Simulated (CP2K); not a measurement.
# GeSi2H7Cl (SMILES [SiH3][GeH2][SiH2]Cl) at 3 levels

We compute a comparison of 3 runs (PM3, GFN0-xTB, GFN1-xTB) of GeSi2H7Cl. 

Program for the calculation: CP2K 2026.2.

## (1) The system as given

The species is GeSi2H7Cl (11 atoms), meant as a singlet with charge 0. SMILES: `[SiH3][GeH2][SiH2]Cl`. Geometry: a rough force-field guess. This is one conformer, not always the lowest.

Bond lengths: Si1–Ge2 2.247 Å, Ge2–Si3 2.307 Å, Si3–Cl4 2.018 Å, Si1–H5 1.515 Å, Si1–H6 1.503 Å, Si1–H7 1.496 Å, Ge2–H8 1.508 Å, Ge2–H9 1.591 Å, Si3–H10 1.483 Å, Si3–H11 1.490 Å. Some angles: Si1–Ge2–Si3 108.2°, Ge2–Si3–Cl4 112.1°, Si1–Ge2–H8 110.8°, Si1–Ge2–H9 108.7°, Si3–Ge2–H8 108.9°, Si3–Ge2–H9 111.2°, Ge2–Si1–H5 110.8°, Ge2–Si1–H6 112.1°, Ge2–Si1–H7 111.6°, Ge2–Si3–H10 108.4°.

## (2) The energy at PM3 (run 1)

gas.inp reads:

```
&GLOBAL
  PROJECT_NAME gas
  RUN_TYPE ENERGY
  PRINT_LEVEL MEDIUM
&END GLOBAL

&FORCE_EVAL
  METHOD QS
  &DFT
    ! Quickstep
    &QS
      METHOD PM3
      EPS_DEFAULT 1.0E-10
      &SE
        &COULOMB
          CUTOFF [angstrom] 50
          RC_RANGE [angstrom] 0
        &END COULOMB
        &EXCHANGE
          CUTOFF [angstrom] 50
          RC_RANGE [angstrom] 0
        &END EXCHANGE
      &END SE
    &END QS
    ! cluster boundary conditions
    &POISSON
      PERIODIC NONE
      POISSON_SOLVER ANALYTIC
    &END POISSON
    ! SCF settings
    &SCF
      SCF_GUESS ATOMIC
      EPS_SCF 1.0E-07
      MAX_SCF 65
      ADDED_MOS 4
      &DIAGONALIZATION
        ALGORITHM STANDARD
      &END DIAGONALIZATION
      &MIXING
        METHOD DIRECT_P_MIXING
        ALPHA 0.05
      &END MIXING
    &END SCF
    ! extra output
    &PRINT
      &MOMENTS
        PERIODIC F
        REFERENCE COM
        MAX_MOMENT 1
      &END MOMENTS
      &MO ON
        ENERGIES T
        OCCUPATION_NUMBERS T
        NDIGITS 6
        &EACH
          QS_SCF 0
        &END EACH
        ADD_LAST NUMERIC
      &END MO
      &HIRSHFELD OFF
      &END HIRSHFELD
    &END PRINT
  &END DFT
  &SUBSYS
    ! box in angstrom
    &CELL
      ABC 14.3 14.8 14.7
      PERIODIC NONE
    &END CELL
    &COORD
      UNIT bohr
      Si    -2.2211841     2.5673819     0.8254324
      Ge     0.0993996    -0.8836359     1.6811004
      Si     2.3186940    -1.9539768    -1.9144815
      Cl     0.0160627    -2.6142471    -4.8813516
      H     -4.0315417     2.0675494    -1.3345246
      H     -3.7851214     3.3816649     3.0509628
      H     -0.5926181     4.7588973     0.0946753
      H     -1.5743308    -3.0694821     2.4180935
      H      1.9571893    -0.2543571     3.9602990
      H      4.0838871     0.1383280    -2.5182490
      H      3.8527736    -4.2456477    -1.3430284
    &END COORD
    &TOPOLOGY
      &CENTER_COORDINATES
      &END CENTER_COORDINATES
    &END TOPOLOGY
  &END SUBSYS
&END FORCE_EVAL
```

On the command line:

```sh
$ OMP_NUM_THREADS=1 cp2k.psmp gas.inp > gas.out
```

Standard output:

```text
CP2K| version string:                                       CP2K version 2026.2
[...]
 GLOBAL| Method name                                                        CP2K
[...]
 GLOBAL| Run type                                                         ENERGY
[...]
                             - Atoms:                                         11
[...]
                             - Spherical basis functions:                     23
[...]
 Number of electrons:                                                         26
[...]
     1 P_Mix/Diag. 0.50E-01    0.0     0.70050063       -19.9411343736 -1.99E+01
[...]
    59 DIIS/Diag.  0.70E-07    0.0     0.00000010       -24.1445193212 -9.95E-14
  *** SCF run converged in    59 steps ***
  Core-core repulsion energy [eV]:                           1154.37373598484010
  Core Hamiltonian energy [eV]:                              -943.99804787408868
  Two-electron integral energy [eV]:                        -1734.76294278155979
  Electronic energy [eV]:                                   -1811.37951926486880
  Total energy [eV]:                                         -657.00578328002848
  Atomic reference energy [eV]:                               656.65440033695199
  Heat of formation [kcal/mol]:                                -8.10308380813313
[...]
 SE_DIPOLE| Moment [Debye]         -1.21289178      -0.45222337      -0.56845155
 SE_DIPOLE| Derivative [a.u.]       0.00000000       0.00000000       0.00000000
 ENERGY| Total FORCE_EVAL ( QS ) energy [hartree]            -24.144519321156459
[...]
```

Wall time 0.46 s (1 thread of Arm Neoverse N1, shared host); peak memory 0.14 GiB.

## (3) Energy and forces at GFN0-xTB (run 2)

job.inp reads:

```
&GLOBAL
    PROJECT_NAME job
    RUN_TYPE ENERGY_FORCE
    PRINT_LEVEL MEDIUM
&END GLOBAL

&FORCE_EVAL
    METHOD QS
    &DFT
        &QS
            METHOD XTB
            EPS_DEFAULT 1.0E-10
            &XTB
                GFN_TYPE 0
                CHECK_ATOMIC_CHARGES F
            &END XTB
        &END QS
        # isolated system
        &POISSON
            PERIODIC NONE
            POISSON_SOLVER ANALYTIC
        &END POISSON
        # SCF settings
        &SCF
            SCF_GUESS ATOMIC
            EPS_SCF 1.0E-06
            MAX_SCF 150
            ADDED_MOS 2
            &DIAGONALIZATION
                ALGORITHM STANDARD
            &END DIAGONALIZATION
            &MIXING
                METHOD DIRECT_P_MIXING
                ALPHA 0.4
            &END MIXING
        &END SCF
        &PRINT
            &MOMENTS
                PERIODIC F
                REFERENCE COM
                MAX_MOMENT 1
            &END MOMENTS
            &MO ON
                ENERGIES T
                OCCUPATION_NUMBERS T
                NDIGITS 6
                &EACH
                    QS_SCF 0
                &END EACH
                ADD_LAST NUMERIC
            &END MO
            &HIRSHFELD OFF
            &END HIRSHFELD
        &END PRINT
    &END DFT
    &SUBSYS
        &CELL
            ABC 16.3 16.8 16.7
            PERIODIC NONE
        &END CELL
        &COORD
            SCALED T
            Si   0.42703988   0.57278571   0.54074850
            Ge   0.50237730   0.46408333   0.56786228
            Si   0.57442638   0.43036905   0.45392814
            Cl   0.49967178   0.40957143   0.35991617
            H    0.36826687   0.55704167   0.47230539
            H    0.37626687   0.59843452   0.61126946
            H    0.47991104   0.64181548   0.51759281
            H    0.44803988   0.39523214   0.59121557
            H    0.56269018   0.48390476   0.64008383
            H    0.63173313   0.49627381   0.43479641
            H    0.62423006   0.35818452   0.47203593
        &END COORD
    &END SUBSYS
    # extra output
    &PRINT
        &FORCES ON
        &END FORCES
    &END PRINT
&END FORCE_EVAL
```

On the command line:

```sh
$ OMP_NUM_THREADS=1 cp2k.psmp -i job.inp -o job.out
```

Standard output:

```text
CP2K| version string:                                       CP2K version 2026.2
[...]
 GLOBAL| Method name                                                        CP2K
[...]
 GLOBAL| Run type                                                   ENERGY_FORCE
[...]
                             - Atoms:                                         11
[...]
                             - Spherical basis functions:                     50
[...]
 Number of electrons:                                                         26
[...]
 ENERGY| Total FORCE_EVAL ( QS ) energy [hartree]            -13.970707864884988
 FORCES| Atomic forces [hartree/bohr]
 FORCES|   Atom     x               y               z               |f|
 FORCES|      1 -2.28569648E-02  2.61263431E-02 -3.09221767E-03   3.48509462E-02
 FORCES|      2  2.04308041E-02 -8.34085542E-03  1.60129450E-02   2.72653999E-02
 FORCES|      3  1.23187610E-02 -5.97740977E-03 -1.98039015E-03   1.38348562E-02
 FORCES|      4  1.30293943E-03 -1.17753716E-03 -2.77663963E-03   3.28541817E-03
 FORCES|      5  6.34710758E-03  3.92446238E-03  8.05182892E-03   1.09781205E-02
 FORCES|      6  2.30353477E-03  1.20875049E-03 -7.87958124E-03   8.29790038E-03
 FORCES|      7 -5.72068172E-03 -4.20866630E-03  9.79478225E-04   7.16927116E-03
 FORCES|      8  2.66899064E-03 -1.10420864E-03  7.95126277E-03   8.45963164E-03
 FORCES|      9 -1.41078894E-02 -9.98629484E-03 -9.79807456E-03   1.98685906E-02
 FORCES|     10 -1.79510480E-03 -5.85364233E-03 -1.23763605E-03   6.24654087E-03
 FORCES|     11 -8.91496830E-04  5.38905849E-03 -6.23097565E-03   8.28624013E-03
 FORCES| Sum     1.15359111E-16 -1.51788304E-16  8.67361738E-19
 FORCES| Total atomic force                                       1.90651950E-16
[...]
```

It took 0.38 s on 1 thread of Arm Neoverse N1, shared host; peak memory 0.14 GiB.

## (4) The energy at GFN1-xTB (run 3)

qs.inp reads:

```
&global
 project qs
 run_type ENERGY
 print_level MEDIUM
&end
&force_eval
 method QUICKSTEP
 &dft
  &qs
   method XTB
   eps_default 1.0E-10
   &xtb
    gfn_type TBLITE
    &tblite
     method GFN1
    &end
    check_atomic_charges F
   &end
  &end
  &poisson
   periodic NONE
   poisson_solver ANALYTIC
  &end
  &scf
   scf_guess ATOMIC
   eps_scf 1.0E-07
   max_scf 150
   added_mos 2
   &diagonalization
    algorithm STANDARD
   &end
   &mixing
    method DIRECT_P_MIXING
    alpha 0.4
   &end
   &smear ON
    method FERMI_DIRAC
    electronic_temperature [K] 300
   &end
  &end
  ! extra output
  &print
   &moments
    periodic F
    reference COM
    max_moment 1
   &end
   &mo ON
    energies T
    occupation_numbers T
    ndigits 6
    &each
     qs_scf 0
    &end
    add_last NUMERIC
   &end
   &hirshfeld OFF
   &end
  &end
 &end
 ! atoms, cell and kinds
 &subsys
  &cell
   abc 16.3 16.8 16.7
   periodic NONE
  &end
  &coord
   Si    -1.175400     1.358600     0.436800
   Ge     0.052600    -0.467600     0.889600
   Si     1.227000    -1.034000    -1.013100
   Cl     0.008500    -1.383400    -2.583100
   H     -2.133400     1.094100    -0.706200
   H     -2.003000     1.789500     1.614500
   H     -0.313600     2.518300     0.050100
   H     -0.833100    -1.624300     1.279600
   H      1.035700    -0.134600     2.095700
   H      2.161100     0.073200    -1.332600
   H      2.038800    -2.246700    -0.710700
  &end
  &topology
   &center_coordinates
   &end
  &end
 &end
&end
```

On the command line:

```sh
$ OMP_NUM_THREADS=1 cp2k.psmp -i qs.inp -o qs.out
```

Standard output:

```text
CP2K| version string:                                       CP2K version 2026.2
[...]
 GLOBAL| Method name                                                        CP2K
[...]
 GLOBAL| Run type                                                         ENERGY
[...]
                             - Atoms:                                         11
[...]
                             - Spherical basis functions:                     50
[...]
 Number of electrons:                                                         26
[...]
  *** SCF run converged in    43 steps ***
[...]
  Fermi energy:                                                -0.31605945470892
[...]
 TB_DIPOLE| Moment [Debye]          0.18710584       0.71390256      -2.35382476
 TB_DIPOLE| Derivative [a.u.]       0.00000000       0.00000000       0.00000000
[...]
 ENERGY| Total FORCE_EVAL ( QS ) energy [hartree]            -13.465078947608250
[...]
```

It took 0.48 s on 1 thread of Arm Neoverse N1, shared host; peak memory 0.14 GiB.

## (5) All runs side by side

| run | level | task | SCF convergence threshold | SCF iteration cap | energy (Eh) | dipole moment (D) | HOMO energy (eV) | LUMO energy (eV) | wall time |
| --- | --- | --- | --- | --- | --- | --- | --- | --- | --- |
| 1 | PM3 | energy | 1e-07 | 65 | -24.144519 | 1.41 | -9.78 | -2.46 | 0.46 s |
| 2 | GFN0-xTB | gradient | 1e-06 | 150 | -13.970708 | 1.02 | -10.70 | -6.80 | 0.38 s |
| 3 | GFN1-xTB | energy | 1e-07 | 150 | -13.465079 | 2.47 | -12.20 | -7.70 | 0.48 s |

## (6) Summary of results

| quantity | value |
| --- | --- |
| run 3: total energy | -13.46508 Eh |
| run 3: dipole moment (from atomic charges alone) | 2.47 D |
| run 3: HOMO energy | -12.20 eV |
| run 3: LUMO energy | -7.70 eV |
| run 3: HOMO–LUMO gap | 4.50 eV |

What this shows: The dipole moment runs from 1.02 D (GFN0-xTB) to 2.47 D (GFN1-xTB). The HOMO–LUMO gap runs from 3.90 eV (GFN0-xTB) to 7.32 eV (PM3). All runs together took 1.3 s, the longest 0.48 s.
